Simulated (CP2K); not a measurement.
# A workflow on CH3BO2 (SMILES B1OCO1), part 3 of 3

CP2K 2026.2. The steps go on from the part before.

### Step 5. Energy and gradient at GFN1-xTB (run 4)

File molecule.inp:

```
&GLOBAL
    PROJECT_NAME molecule
    RUN_TYPE ENERGY_FORCE
    PRINT_LEVEL MEDIUM
&END

&FORCE_EVAL
    METHOD QS
    &DFT
        &QS
            METHOD XTB
            EPS_DEFAULT 1.0E-10
            &XTB
                GFN_TYPE 1
                CHECK_ATOMIC_CHARGES F
            &END
        &END
        &POISSON
            PERIODIC NONE
            POISSON_SOLVER ANALYTIC
        &END
        &SCF
            SCF_GUESS ATOMIC
            EPS_SCF 1.0E-06
            MAX_SCF 100
            ADDED_MOS 2
            &DIAGONALIZATION
                ALGORITHM STANDARD
            &END
            &MIXING
                METHOD BROYDEN_MIXING
                ALPHA 0.4
                NBUFFER 8
            &END
            &SMEAR ON
                METHOD FERMI_DIRAC
                ELECTRONIC_TEMPERATURE [K] 300
            &END
        &END
        &PRINT
            &MOMENTS
                PERIODIC F
                REFERENCE COM
                MAX_MOMENT 1
            &END
            &MO ON
                ENERGIES T
                OCCUPATION_NUMBERS T
                NDIGITS 6
                &EACH
                    QS_SCF 0
                &END
                ADD_LAST NUMERIC
            &END
            &HIRSHFELD OFF
            &END
        &END
    &END
    ! structure
    &SUBSYS
        ! box in angstrom
        &CELL
            ABC 18.4 18.4 17.8
            PERIODIC NONE
        &END
        &COORD
            UNIT bohr
            B     16.2136234    17.5821914    16.1428985
            O     16.9671517    17.6711446    18.9076169
            C     19.3756001    17.2585815    17.9852586
            O     18.9089832    16.9035983    15.4401018
            H     16.3065072    19.9760719    15.6650170
            H     20.1626937    15.4995356    18.8154115
            H     20.7120692    18.8142040    18.3893501
        &END
        &TOPOLOGY
            &CENTER_COORDINATES
            &END
        &END
    &END
    &PRINT
        &FORCES ON
        &END
    &END
&END
```

Run with:

```sh
$ OMP_NUM_THREADS=1 cp2k.psmp -i molecule.inp > molecule.out 2>&1
```

Standard output, shortened:

```text
CP2K| version string:                                       CP2K version 2026.2
[...]
 GLOBAL| Method name                                                        CP2K
[...]
 GLOBAL| Run type                                                   ENERGY_FORCE
[...]
                             - Atoms:                                          7
[...]
                             - Spherical basis functions:                     22
[...]
 Number of electrons:                                                         22
[...]
     1 NoMix/Diag. 0.40E+00    0.0     1.23483542       -14.1400277813 -1.41E+01
[...]
    80 Broy./Diag. 0.40E+00    0.0     0.00000094       -14.4840832669 -3.89E-06
  *** SCF run converged in    80 steps ***
[...]
  Fermi energy:                                                -0.37609433009002
[...]
 TB_DIPOLE| Moment [Debye]         -0.38919213       0.47268796      -0.32257598
 TB_DIPOLE| Derivative [a.u.]       0.00000000       0.00000000       0.00000000
[...]
 ENERGY| Total FORCE_EVAL ( QS ) energy [hartree]            -14.484083224177633
[...]
```

Wall time 0.34 s (1 thread of Arm Neoverse V2, shared host).

### Step 6. Outcome

This closing draws on all 3 parts.

| quantity | value |
| --- | --- |
| run 1, GFN1-xTB: total energy at the end | -14.57607 Eh |
| run 1, GFN1-xTB: dipole moment (from atomic charges alone) | 0.63 D |
| run 1, GFN1-xTB: dispersion energy | -3.47 kJ/mol |
| triplet, run 2: total energy | -14.27358 Eh |
| triplet, run 2: dipole moment (from atomic charges alone) | 0.45 D |
| triplet, run 2: HOMO energy (highest over α and β) | -4.43 eV |
| triplet, run 2: dispersion energy | -3.47 kJ/mol |
| triplet, run 2: largest force on an atom | 5.653 eV/Å |
| triplet, run 3: total energy at the end | -14.37738 Eh |
| triplet, run 3: dipole moment (from atomic charges alone) | 0.74 D |
| triplet, run 3: dispersion energy | -3.57 kJ/mol |
| run 4, GFN1-xTB: total energy | -14.48408 Eh |
| run 4, GFN1-xTB: dipole moment (from atomic charges alone) | 0.69 D |
| run 4, GFN1-xTB: HOMO energy | -11.93 eV |
| run 4, GFN1-xTB: LUMO energy | -9.34 eV |
| run 4, GFN1-xTB: HOMO–LUMO gap | 2.59 eV |
| run 4, GFN1-xTB: dispersion energy | -3.57 kJ/mol |
| run 4, GFN1-xTB: largest force on an atom | 5.969 eV/Å |

**Reading.** The dipole (run 1, GFN1-xTB) comes from point charges on the atoms alone, without atomic dipoles, so it is partial. The largest force (run 4, GFN1-xTB) is 5.97 eV/Å: the shape isn't a stationary point for this species at this level. The optimisation (run 1, GFN1-xTB) took 4 steps and changed the energy by -0.019 eV. The dipole (triplet, run 2) comes from point charges on the atoms alone, without atomic dipoles, so it is partial. The dipole (triplet, run 3) comes from point charges on the atoms alone, without atomic dipoles, so it is partial. The optimisation (triplet, run 3) took 15 steps and changed the energy by -2.825 eV.
